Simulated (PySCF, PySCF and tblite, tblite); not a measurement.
# C₈H₈O: conformers and averaged spectra, part 3 of 3

PySCF and tblite. Atoms count from 0.

## 15. Shieldings, conformer 2: PBE0/pcSseg-1 in water

Job settings and geometry (Å):

```
{"job": {"xc": "PBE0", "basis": "pcSseg-1", "solvent": "water", "kind": "nmr", "pop": false}, "charge": 0, "multiplicity": 1}
C      2.555325    -0.094309     0.622593
C      2.386694     0.629523    -0.485158
O      1.221275     0.901349    -1.123056
C      0.057183     0.402476    -0.593088
C     -0.641338     1.144118     0.357559
C     -1.847561     0.654329     0.854360
C     -2.349212    -0.567515     0.405839
C     -1.640377    -1.301348    -0.545064
C     -0.432287    -0.820545    -1.046200
H      1.722451    -0.562474     1.150736
H      3.562969    -0.225659     1.016744
H      3.219044     1.098822    -1.016385
H     -0.231683     2.098933     0.692602
H     -2.400986     1.234566     1.597116
H     -3.296164    -0.946999     0.796114
H     -2.031328    -2.256865    -0.902855
H      0.138998    -1.376372    -1.791768
```

What it wrote:

```text
coarse grid: 14736 points
cycle   1  E = -384.2376664409  dE =  1.515e+00  |g| = 5.286e-01  |ddm| = 3.990e+00
cycle   2  E = -384.2242446300  dE =  1.342e-02  |g| = 6.073e-01  |ddm| = 9.068e-01
cycle   3  E = -384.2972698098  dE = -7.303e-02  |g| = 7.704e-02  |ddm| = 4.570e-01
cycle   4  E = -384.2984707287  dE = -1.201e-03  |g| = 2.872e-02  |ddm| = 8.083e-02
cycle   5  E = -384.2986705537  dE = -1.998e-04  |g| = 8.382e-03  |ddm| = 3.196e-02
cycle   6  E = -384.2986863760  dE = -1.582e-05  |g| = 3.005e-03  |ddm| = 8.773e-03
cycle   7  E = -384.2986885855  dE = -2.210e-06  |g| = 3.484e-04  |ddm| = 2.440e-03
final grid: 143848 points
cycle   8  E = -384.3624645324  dE = -2.841e-05  |g| = 1.122e-02  |ddm| = 4.666e-02
cycle   9  E = -384.3624380297  dE =  2.650e-05  |g| = 1.660e-02  |ddm| = 1.976e-02
cycle  10  E = -384.3624894791  dE = -5.145e-05  |g| = 1.837e-03  |ddm| = 1.254e-02
cycle  11  E = -384.3624902674  dE = -7.883e-07  |g| = 2.631e-04  |ddm| = 1.866e-03
cycle  12  E = -384.3624902799  dE = -1.248e-08  |g| = 1.253e-04  |ddm| = 2.700e-04
cycle  13  E = -384.3624902838  dE = -3.879e-09  |g| = 2.067e-05  |ddm| = 1.016e-04
cycle  14  E = -384.3624902838  dE = -8.686e-11  |g| = 8.124e-06  |ddm| = 2.375e-05
converged SCF energy = -384.3624902838

GIAO shielding tensors (ppm)
atom      isotropic    diamagn.    paramagn.     s11        s22        s33       span
  0 C       92.160     258.737    -166.578     -4.513    109.249    171.742    176.255
  1 C       21.314     249.000    -227.686    -87.649     50.041    101.550    189.199
  2 O      155.208     402.575    -247.367     64.305    190.798    210.521    146.216
  3 C       24.981     259.329    -234.348    -77.488     39.550    112.881    190.369
  4 C       54.981     252.964    -197.984    -41.148     39.374    166.716    207.864
  5 C       48.022     254.708    -206.686    -61.390     30.276    175.181    236.571
  6 C       52.248     254.476    -202.229    -57.371     35.162    178.952    236.323
  7 C       47.952     254.681    -206.729    -61.680     30.305    175.232    236.912
  8 C       55.192     252.851    -197.659    -40.851     40.252    166.173    207.024
  9 H       27.690      33.489      -5.799     24.650     26.028     32.391      7.741
 10 H       26.929      27.902      -0.973     25.573     25.846     29.367      3.793
 11 H       24.155      27.926      -3.771     21.851     24.986     25.628      3.777
 12 H       23.816      31.885      -8.070     20.251     23.147     28.049      7.798
 13 H       23.421      29.722      -6.301     20.084     23.986     26.192      6.108
 14 H       23.592      29.362      -5.770     20.423     24.393     25.961      5.539
 15 H       23.418      29.669      -6.251     20.089     23.987     26.179      6.091
 16 H       23.822      31.830      -8.008     20.239     23.248     27.979      7.740
```

Run time: 28 s. Hardware: 1 thread of Arm Neoverse V1, shared host; peak memory 1.2 GiB.

Key values: HOMO -6.94 eV, LUMO -0.44 eV; dipole 1.16 D.

## 16. Single-point energy, conformer 2: BHandHLYP/6-31+G* in water

The job, as its differences from that of step 15:

```diff
@@ -1,2 +1,2 @@
-{"job": {"xc": "PBE0", "basis": "pcSseg-1", "solvent": "water", "kind": "nmr", "pop": false}, "charge": 0, "multiplicity": 1}
+{"job": {"xc": "BHandHLYP", "basis": "6-31+G*", "solvent": "water", "kind": "sp"}, "charge": 0, "multiplicity": 1}
 C      2.555325    -0.094309     0.622593
```

What it wrote:

```text
coarse grid: 14736 points
cycle   1  E = -384.6228946731  dE =  1.867e+00  |g| = 4.874e-01  |ddm| = 1.224e+01
cycle   2  E = -384.6500016824  dE = -2.711e-02  |g| = 4.065e-01  |ddm| = 2.028e+00
cycle   3  E = -384.6818105799  dE = -3.181e-02  |g| = 6.481e-02  |ddm| = 1.007e+00
cycle   4  E = -384.6826032470  dE = -7.927e-04  |g| = 2.683e-02  |ddm| = 2.173e-01
cycle   5  E = -384.6827785512  dE = -1.753e-04  |g| = 5.845e-03  |ddm| = 8.501e-02
cycle   6  E = -384.6827863795  dE = -7.828e-06  |g| = 1.568e-03  |ddm| = 1.543e-02
final grid: 143848 points
cycle   7  E = -384.6355992451  dE = -1.119e-05  |g| = 2.754e-03  |ddm| = 1.532e-01
cycle   8  E = -384.6355993351  dE = -8.990e-08  |g| = 2.869e-03  |ddm| = 1.521e-02
cycle   9  E = -384.6356012697  dE = -1.935e-06  |g| = 3.879e-04  |ddm| = 6.764e-03
cycle  10  E = -384.6356013026  dE = -3.280e-08  |g| = 9.105e-05  |ddm| = 1.703e-03
cycle  11  E = -384.6356013058  dE = -3.209e-09  |g| = 2.786e-05  |ddm| = 6.679e-04
cycle  12  E = -384.6356013060  dE = -2.559e-10  |g| = 1.160e-05  |ddm| = 1.324e-04
converged SCF energy = -384.6356013060
```

Run time: 12 s. Hardware: 1 thread of Arm Neoverse V1, shared host; peak memory 0.88 GiB.

This run: HOMO -7.89 eV, LUMO 0.63 eV; dipole 1.27 D.

## 17. The ensemble: properties at PBE0/pcSseg-1 in water

Job settings and geometry (Å):

```
{"job": {"study": "conf", "smiles": "C=COc1ccccc1", "search": {"seed": 9310, "n_embed": 90, "ff_keep": 18, "window": 3.0, "nmax": 8, "temps": [220, 260, 298.15, 340, 380], "t_ref": 298.15, "order": 0.001, "geom": true}, "level": {"nmr": {"xc": "PBE0", "basis": "pcSseg-1", "solvent": "water"}, "sp": {"xc": "BHandHLYP", "basis": "6-31+G*", "solvent": "water"}, "change": "PBE0/pcSseg-1; solvent water; energies BHandHLYP/6-31+G*", "top": 4}, "kind": "conf"}, "charge": 0, "multiplicity": 1}
C      3.517814    -0.234405    -0.218590
C      2.296421     0.098092     0.194269
O      1.284353    -0.802624     0.239429
C     -0.005392    -0.370491     0.203137
C     -0.960489    -1.193324     0.806258
C     -2.300165    -0.822048     0.787463
C     -2.697431     0.368327     0.174775
C     -1.739800     1.178285    -0.430893
C     -0.393167     0.814049    -0.428313
H      3.734845    -1.240183    -0.585298
H      4.321361     0.501033    -0.174082
H      2.046975     1.098765     0.569630
H     -0.626430    -2.115210     1.285919
H     -3.042764    -1.467720     1.262652
H     -3.750108     0.658597     0.165473
H     -2.040407     2.104801    -0.926294
H      0.347386     1.436083    -0.934612
```

What it wrote:

```text
conformer  sym    E(xTB)   E(DFT)   G(298.15 K)  weight  dipole/D
    1     C1      0.000    0.000    0.000   0.8348    1.672
    2     Cs      0.781    0.390    0.960   0.1652    1.271

mean shielding (ppm) by class
class atoms           220 K      260 K   298.15 K      340 K      380 K
  0 C  0             85.382      85.55     85.683     85.805     85.904
  1 C  1             27.899     27.736     27.607     27.488     27.392
  2 O  2            149.011    149.164    149.286    149.398    149.488
  3 C  3             22.508     22.569     22.618     22.662     22.698
  4 C  4,8           62.321     62.141     61.999     61.869     61.763
  5 C  5,7             48.3     48.293     48.287     48.281     48.276
  6 C  6             55.506     55.426     55.362     55.303     55.255
  7 H  9             26.251     26.287     26.315     26.341     26.362
  8 H  10            26.412     26.424     26.434     26.444     26.451
  9 H  11            24.466     24.459     24.453     24.447     24.442
 10 H  12,16         24.001     23.996     23.992     23.989     23.987
 11 H  13,15         23.541     23.538     23.535     23.533     23.531
 12 H  14             23.81     23.804       23.8     23.796     23.793
```

Hardware: 1 thread of Arm Neoverse V1, shared host.

Against the first level, at 298 K (shifts, ppm; largest changes first):

| atoms | wB97X-D/pcSseg-1 in chloroform | PBE0/pcSseg-1 in water | change |
| --- | --- | --- | --- |
| O2 | 180.0 | 193.9 | +13.9 |
| C3 | 164.2 | 162.9 | -1.4 |
| C0 | 100.7 | 99.8 | -0.8 |
| C5, C7 | 138.0 | 137.2 | -0.8 |
| C4, C8 | 124.0 | 123.5 | -0.5 |
| C6 | 130.5 | 130.1 | -0.4 |
| C1 | 158.1 | 157.9 | -0.2 |
| H11 | 6.70 | 6.79 | +0.09 |
| H14 | 7.37 | 7.44 | +0.07 |
| H13, H15 | 7.64 | 7.70 | +0.07 |

Weights: from B3LYP/def2-SVPD in chloroform energies 1: 85 %, 2: 15 %; from BHandHLYP/6-31+G* in water energies 1: 83 %, 2: 17 % (with a dispersion term where the level has one and the same thermal terms, so they don't follow from the SCF energies alone).

## 18. What came out

This closing draws on all 3 parts.

```
                                            quantity                                                value
                                          conformers  2; the first in weight is no. 1 (C1), 85 % at 298 K
                             root-mean-square dipole                                               1.25 D
averaged 13C shifts (wB97X-D/pcSseg-1 in chloroform)         164.2, 158.1, 138.0, 130.5, 124.0, 100.7 ppm
 averaged 1H shifts (wB97X-D/pcSseg-1 in chloroform)               7.64, 7.37, 7.20, 6.70, 4.97, 4.74 ppm
```

At 298 K conformer 1 holds 85 % of the ensemble (89 % at 220 K, 82 % at 380 K). Among conformers over 5 %, H9 differs by 1.64 ppm, while the average moves by 0.11 ppm from 220 to 380 K. Against 3 measured 1H shifts the average misses by 0.21 ppm, the leading conformer alone by 0.30 ppm. Vibration is missing from the shifts, so part of that gap is not the functional's. Going from wB97X-D/pcSseg-1 in chloroform to PBE0/pcSseg-1 in water moves O2 most, by 13.9 ppm; the energies behind both averages, dispersion terms included where typed, rank the same conformer first.
